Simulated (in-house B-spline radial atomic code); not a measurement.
**Rg⁴³⁺: excited configurations**

How much energy does it take to promote electrons of Rg⁴³⁺ to other shells? Each configuration is solved by itself and compared with the reference.

The numbers are computed with in-house B-spline radial atomic code version 1 (Dirac-Hartree-Fock, average of configuration, Fermi nucleus, basis-set limit), except any that are marked as measured or tabulated.

## 1. The atom as given

* element: roentgenium (Z = 111)
* charge: +43
* electrons: 68
* configuration: [Xe] 4f14
* Hamiltonian: Dirac-Coulomb
* nucleus: Fermi, rms radius 6.052 fm

Outer shells as boxes (Hund's rule):

[Xe] 4f14
```
[Xe] core
4f [↑↓][↑↓][↑↓][↑↓][↑↓][↑↓][↑↓]
```

The configuration is taken from the isoelectronic series, and need not be the lowest at this charge.

The run's settings:

```ini
Z = 111
electrons = 68.0
configuration = [Xe] 4f14
hamiltonian = dirac
method = hf
spin_polarised = False
nucleus = fermi
rms_radius = 6.0522139476378785
mass_number = 282
atomic_mass = 282.169343
speed_of_light = 137.035999084
```

The reference is known from an earlier run: -45212.567641 hartree in all. Up to eight levels, counted from the top:

```csv
orbital,occupation,energy (eV),<r> (bohr)
4p3/2,4,-3489.70,0.2667
4d3/2,4,-3108.82,0.2578
4d5/2,6,-2986.53,0.2685
4f5/2,6,-2496.17,0.2462
4f7/2,8,-2460.07,0.2511
5s1/2,2,-2145.94,0.4370
5p1/2,2,-2024.23,0.4400
5p3/2,4,-1774.53,0.4999
```

## 2. Run with [Kr] 4d9 4f14 5s2 5p6 8p1

Settings: those of step 1 with these lines changed.

```diff
@@ -2,3 +2,3 @@
 electrons = 68.0
-configuration = [Xe] 4f14
+configuration = [Kr] 4d9 4f14 5s2 5p6 8p1
 hamiltonian = dirac
```

The program writes no log. Results of the run, from its result record (rounded, main fields):

```text
{
  "status": "converged",
  "iterations": 9,
  "energy [hartree]": {"total": -45121.9322907, "kinetic": 64090.1708692, "nuclear": -120417.164113, "coulomb": 11796.9630343, "exact_exchange": -591.902080794},
  "breit [hartree]": {"gaunt": 84.80419, "retardation": -8.55702, "frequency_dependence": -2.460758},
  "qed [hartree]": {"uehling": -28.97591, "wichmann_kroll": 1.821737},
  "recoil [hartree]": 0.04348607,
  "orbitals [hartree, bohr; first row names the columns]": [
    ["name", "occ", "eps", "<r>"],
    ["1s1/2", 2.0, -6961.6013, 0.0099945],
    ["2s1/2", 2.0, -1465.073, 0.040973],
    ["2p1/2", 2.0, -1426.0834, 0.031919],
    ["2p3/2", 4.0, -1047.2379, 0.04508],
    ["3s1/2", 2.0, -438.67897, 0.10825],
    ["3p1/2", 2.0, -420.19028, 0.10023],
    ["3p3/2", 4.0, -327.7192, 0.12341],
    ["3d3/2", 4.0, -299.3538, 0.10547],
    ["3d5/2", 6.0, -283.41601, 0.11183],
    ["4s1/2", 2.0, -166.48914, 0.23059],
    ["4p1/2", 2.0, -157.44413, 0.22609],
    ["4p3/2", 4.0, -130.28401, 0.26583],
    ["4d3/2", 3.6, -116.43163, 0.25666],
    ["4d5/2", 5.4, -111.89985, 0.26714],
    ["4f5/2", 6.0, -93.926497, 0.24471],
    ["4f7/2", 8.0, -92.584975, 0.24954],
    ["5s1/2", 2.0, -80.353849, 0.43415],
    ["5p1/2", 2.0, -75.867899, 0.43678],
    ["5p3/2", 4.0, -66.512384, 0.49576],
    ["8p1/2", 0.33333, -21.674153, 1.5085],
    ["8p3/2", 0.66667, -20.258444, 1.615]
  ],
  "sum_r [bohr^k]": {"-1": 1085.65, "1": 15.46165, "2": 7.262132},
  "energy_minus_base [hartree]": 90.6353499
}
```

It took 1.1 s on 1 thread, shared host.

energy_minus_base is the energy less that of the reference run.

Radial density 4πr²n(r) and radial functions P(r) = rR(r):

| r (bohr) | 4πr²n | 4d5/2 | 8p3/2 |
| --- | --- | --- | --- |
| 0.00131 | 90.20 | 0.0002 | 0.0051 |
| 0.00203 | 130.1 | 0.0006 | 0.0108 |
| 0.00316 | 171.6 | 0.0021 | 0.0227 |
| 0.00491 | 198.0 | 0.0071 | 0.0459 |
| 0.00762 | 193.1 | 0.0230 | 0.0872 |
| 0.0118 | 169.9 | 0.0699 | 0.1497 |
| 0.0184 | 181.2 | 0.1991 | 0.2177 |
| 0.0286 | 222.4 | 0.4934 | 0.2225 |
| 0.0444 | 195.9 | 0.9888 | 0.0572 |
| 0.0690 | 197.9 | 1.3768 | -0.2416 |
| 0.107 | 210.9 | 0.7816 | -0.2294 |
| 0.167 | 150.8 | -1.1137 | 0.3113 |
| 0.259 | 146.2 | -2.1949 | 0.1325 |
| 0.402 | 52.70 | -1.1646 | -0.5033 |
| 0.624 | 12.78 | -0.1673 | 0.5880 |
| 0.970 | 0.6373 | -0.0038 | -0.6040 |
| 1.51 | 0.6160 | 0.0000 | 0.6646 |
| 2.34 | 0.2023 | 0.0000 | 0.4956 |
| 3.64 | 2.088e-05 | 0.0000 | 0.0054 |
| 5.65 | 3.844e-09 | 0.0000 | -0.0001 |

On the record's full grid the radial density has clear maxima near r = 0.0061, 0.029, 0.086, 0.21, 1.9 bohr.

X-ray form factor of the spherical density:

```csv
sinθ/λ (1/Å),f (electrons)
0,68.000
0.1,67.482
0.2,66.104
0.3,64.218
0.4,62.052
0.6,56.882
0.8,50.785
1,44.733
1.4,34.349
1.8,26.833
2.5,18.672
4,11.835
6,7.256
```

## 3. Run with [Xe] 4f13 9p1

Settings: those of step 2 with these lines changed.

```diff
@@ -2,3 +2,3 @@
 electrons = 68.0
-configuration = [Kr] 4d9 4f14 5s2 5p6 8p1
+configuration = [Xe] 4f13 9p1
 hamiltonian = dirac
```

Results of the run:

```text
{
  "status": "converged",
  "iterations": 9,
  "energy [hartree]": {"total": -45137.5651326, "kinetic": 64110.5795446, "nuclear": -120438.80699, "coulomb": 11783.5333929, "exact_exchange": -592.871079941},
  "breit [hartree]": {"gaunt": 84.90901, "retardation": -8.573524, "frequency_dependence": -2.461985},
  "qed [hartree]": {"uehling": -28.97451, "wichmann_kroll": 1.821648},
  "recoil [hartree]": 0.04348435,
  "orbitals [hartree, bohr; first row names the columns]": [
    ["name", "occ", "eps", "<r>"],
    ["1s1/2", 2.0, -6961.3936, 0.0099945],
    ["2s1/2", 2.0, -1464.9871, 0.040977],
    ["2p1/2", 2.0, -1425.9553, 0.031923],
    ["2p3/2", 4.0, -1047.1877, 0.045088],
    ["3s1/2", 2.0, -438.95268, 0.10827],
    ["3p1/2", 2.0, -420.43242, 0.10025],
    ["3p3/2", 4.0, -328.00822, 0.12344],
    ["3d3/2", 4.0, -299.60209, 0.10539],
    ["3d5/2", 6.0, -283.68369, 0.11173],
    ["4s1/2", 2.0, -166.82831, 0.23053],
    ["4p1/2", 2.0, -157.81183, 0.22603],
    ["4p3/2", 4.0, -130.61919, 0.26569],
    ["4d3/2", 4.0, -116.63582, 0.25666],
    ["4d5/2", 6.0, -112.09404, 0.26715],
    ["5s1/2", 2.0, -80.543392, 0.43395],
    ["5p1/2", 2.0, -76.056297, 0.43656],
    ["5p3/2", 4.0, -66.690755, 0.49554],
    ["4f5/2", 5.5714, -94.275664, 0.24447],
    ["4f7/2", 7.4286, -92.929452, 0.24929],
    ["9p1/2", 0.33333, -16.379177, 1.9994],
    ["9p3/2", 0.66667, -15.444274, 2.1216]
  ],
  "sum_r [bohr^k]": {"-1": 1085.845, "1": 15.97224, "2": 9.311275},
  "energy_minus_base [hartree]": 75.002508
}
```

Wall time 2.8 s (1 thread, shared host).

## 4. Configuration [Xe] 4f13 8f1

Settings: those of step 3 with these lines changed.

```diff
@@ -2,3 +2,3 @@
 electrons = 68.0
-configuration = [Xe] 4f13 9p1
+configuration = [Xe] 4f13 8f1
 hamiltonian = dirac
```

Results of the run:

```text
{
  "status": "converged",
  "iterations": 9,
  "energy [hartree]": {"total": -45139.2186219, "kinetic": 64110.5841281, "nuclear": -120448.448918, "coulomb": 11791.5278411, "exact_exchange": -592.881673419},
  "breit [hartree]": {"gaunt": 84.89932, "retardation": -8.572329, "frequency_dependence": -2.461216},
  "qed [hartree]": {"uehling": -28.97394, "wichmann_kroll": 1.821603},
  "recoil [hartree]": 0.04348561,
  "orbitals [hartree, bohr; first row names the columns]": [
    ["name", "occ", "eps", "<r>"],
    ["1s1/2", 2.0, -6961.2981, 0.0099945],
    ["2s1/2", 2.0, -1464.8703, 0.040977],
    ["2p1/2", 2.0, -1425.8426, 0.031923],
    ["2p3/2", 4.0, -1047.0683, 0.045088],
    ["3s1/2", 2.0, -438.82275, 0.10827],
    ["3p1/2", 2.0, -420.30278, 0.10025],
    ["3p3/2", 4.0, -327.87893, 0.12344],
    ["3d3/2", 4.0, -299.47373, 0.10539],
    ["3d5/2", 6.0, -283.55506, 0.11173],
    ["4s1/2", 2.0, -166.70631, 0.23054],
    ["4p1/2", 2.0, -157.68943, 0.22605],
    ["4p3/2", 4.0, -130.50045, 0.26571],
    ["4d3/2", 4.0, -116.51752, 0.25668],
    ["4d5/2", 6.0, -111.97654, 0.26717],
    ["5s1/2", 2.0, -80.436103, 0.43402],
    ["5p1/2", 2.0, -75.949374, 0.43664],
    ["5p3/2", 4.0, -66.587475, 0.49565],
    ["4f5/2", 5.5714, -94.156111, 0.24449],
    ["4f7/2", 7.4286, -92.810322, 0.24931],
    ["8f5/2", 0.42857, -17.456923, 1.7592],
    ["8f7/2", 0.57143, -17.374238, 1.7682]
  ],
  "sum_r [bohr^k]": {"-1": 1085.931, "1": 15.65713, "2": 7.989801},
  "energy_minus_base [hartree]": 73.3490187
}
```

Wall time 1.1 s (1 thread, shared host).

## 5. Run with [Xe] 4f13 7p1

Settings: those of step 4 with these lines changed.

```diff
@@ -2,3 +2,3 @@
 electrons = 68.0
-configuration = [Xe] 4f13 8f1
+configuration = [Xe] 4f13 7p1
 hamiltonian = dirac
```

Results of the run:

```text
{
  "status": "converged",
  "iterations": 9,
  "energy [hartree]": {"total": -45150.3481828, "kinetic": 64125.4363414, "nuclear": -120496.020506, "coulomb": 11813.2712519, "exact_exchange": -593.035270435},
  "breit [hartree]": {"gaunt": 84.92746, "retardation": -8.576391, "frequency_dependence": -2.462847},
  "qed [hartree]": {"uehling": -28.97498, "wichmann_kroll": 1.82169},
  "recoil [hartree]": 0.0434952,
  "orbitals [hartree, bohr; first row names the columns]": [
    ["name", "occ", "eps", "<r>"],
    ["1s1/2", 2.0, -6960.8872, 0.0099945],
    ["2s1/2", 2.0, -1464.505, 0.040978],
    ["2p1/2", 2.0, -1425.469, 0.031923],
    ["2p3/2", 4.0, -1046.7088, 0.045088],
    ["3s1/2", 2.0, -438.4943, 0.10828],
    ["3p1/2", 2.0, -419.97274, 0.10025],
    ["3p3/2", 4.0, -327.55376, 0.12344],
    ["3d3/2", 4.0, -299.1424, 0.1054],
    ["3d5/2", 6.0, -283.22555, 0.11174],
    ["4s1/2", 2.0, -166.39464, 0.23055],
    ["4p1/2", 2.0, -157.37789, 0.22605],
    ["4p3/2", 4.0, -130.19211, 0.26572],
    ["4d3/2", 4.0, -116.20532, 0.2567],
    ["4d5/2", 6.0, -111.66536, 0.2672],
    ["5s1/2", 2.0, -80.148825, 0.43409],
    ["5p1/2", 2.0, -75.662829, 0.43671],
    ["5p3/2", 4.0, -66.307939, 0.49579],
    ["4f5/2", 5.5714, -93.84273, 0.24453],
    ["4f7/2", 7.4286, -92.497284, 0.24935],
    ["7p1/2", 0.33333, -30.073621, 1.0851],
    ["7p3/2", 0.66667, -27.772832, 1.1762]
  ],
  "sum_r [bohr^k]": {"-1": 1086.36, "1": 15.04033, "2": 5.952457},
  "energy_minus_base [hartree]": 62.2194578
}
```

It took 1 s on 1 thread, shared host.

## 6. [Kr] 4d9 4f14 5s2 5p6 7s1

Settings: those of step 5 with these lines changed.

```diff
@@ -2,3 +2,3 @@
 electrons = 68.0
-configuration = [Xe] 4f13 7p1
+configuration = [Kr] 4d9 4f14 5s2 5p6 7s1
 hamiltonian = dirac
```

Results of the run:

```text
{
  "status": "converged",
  "iterations": 9,
  "energy [hartree]": {"total": -45132.4206588, "kinetic": 64107.3638998, "nuclear": -120466.691566, "coulomb": 11818.9569846, "exact_exchange": -592.04997742},
  "breit [hartree]": {"gaunt": 84.81448, "retardation": -8.558174, "frequency_dependence": -2.459071},
  "qed [hartree]": {"uehling": -28.98706, "wichmann_kroll": 1.82235},
  "recoil [hartree]": 0.04350438,
  "orbitals [hartree, bohr; first row names the columns]": [
    ["name", "occ", "eps", "<r>"],
    ["1s1/2", 2.0, -6961.2341, 0.0099945],
    ["2s1/2", 2.0, -1464.7274, 0.040973],
    ["2p1/2", 2.0, -1425.7265, 0.031919],
    ["2p3/2", 4.0, -1046.8865, 0.04508],
    ["3s1/2", 2.0, -438.34639, 0.10825],
    ["3p1/2", 2.0, -419.84855, 0.10023],
    ["3p3/2", 4.0, -327.3814, 0.12342],
    ["3d3/2", 4.0, -299.01372, 0.10547],
    ["3d5/2", 6.0, -283.07688, 0.11183],
    ["4s1/2", 2.0, -166.17381, 0.23059],
    ["4p1/2", 2.0, -157.11982, 0.22611],
    ["4p3/2", 4.0, -129.96555, 0.26586],
    ["4d3/2", 3.6, -116.1117, 0.2567],
    ["4d5/2", 5.4, -111.58143, 0.26718],
    ["4f5/2", 6.0, -93.604711, 0.24476],
    ["4f7/2", 8.0, -92.263833, 0.24959],
    ["5s1/2", 2.0, -80.070888, 0.43419],
    ["5p1/2", 2.0, -75.574949, 0.43694],
    ["5p3/2", 4.0, -66.229657, 0.49603],
    ["7s1/2", 1.0, -31.219624, 1.0655]
  ],
  "sum_r [bohr^k]": {"-1": 1086.096, "1": 14.95048, "2": 5.745391},
  "energy_minus_base [hartree]": 80.1469818
}
```

Run time: 0.96 s. Hardware: 1 thread, shared host.

## 7. All configurations in order

| net move | configuration | energy above the reference (eV) | largest <r> (bohr) |
| --- | --- | --- | --- |
| 4f → 7p | [Xe] 4f13 7p1 | 1693.08 | 1.18 |
| 4f → 8f | [Xe] 4f13 8f1 | 1995.93 | 1.77 |
| 4f → 9p | [Xe] 4f13 9p1 | 2040.92 | 2.12 |
| 4d → 7s | [Kr] 4d9 4f14 5s2 5p6 7s1 | 2180.91 | 1.07 |
| 4d → 8p | [Kr] 4d9 4f14 5s2 5p6 8p1 | 2466.31 | 1.61 |

Quantum defects of the promoted electron, δ = n − ζ/√(−2ε) with ζ = 44 and ε its orbital energy in hartree:

| promotion | δ |
| --- | --- |
| 4f → 7p | 1.176 |
| 4f → 8f | 0.543 |
| 4f → 9p | 1.162 |
| 4d → 7s | 1.432 |
| 4d → 8p | 1.167 |

What this shows: The lowest of them is 4f → 7p at 1693.08 eV and the highest 4d → 8p at 2466.31 eV. 4 of them lie more than 2 % above the ionisation threshold that Koopmans' theorem gives (1774.53 eV), where such states can decay by emitting an electron. Two partly filled shells share a symmetry and can mix in the average, which may lower the energy, for: 4f → 8f. These are averages over configurations, without correlation, not spectroscopic levels.
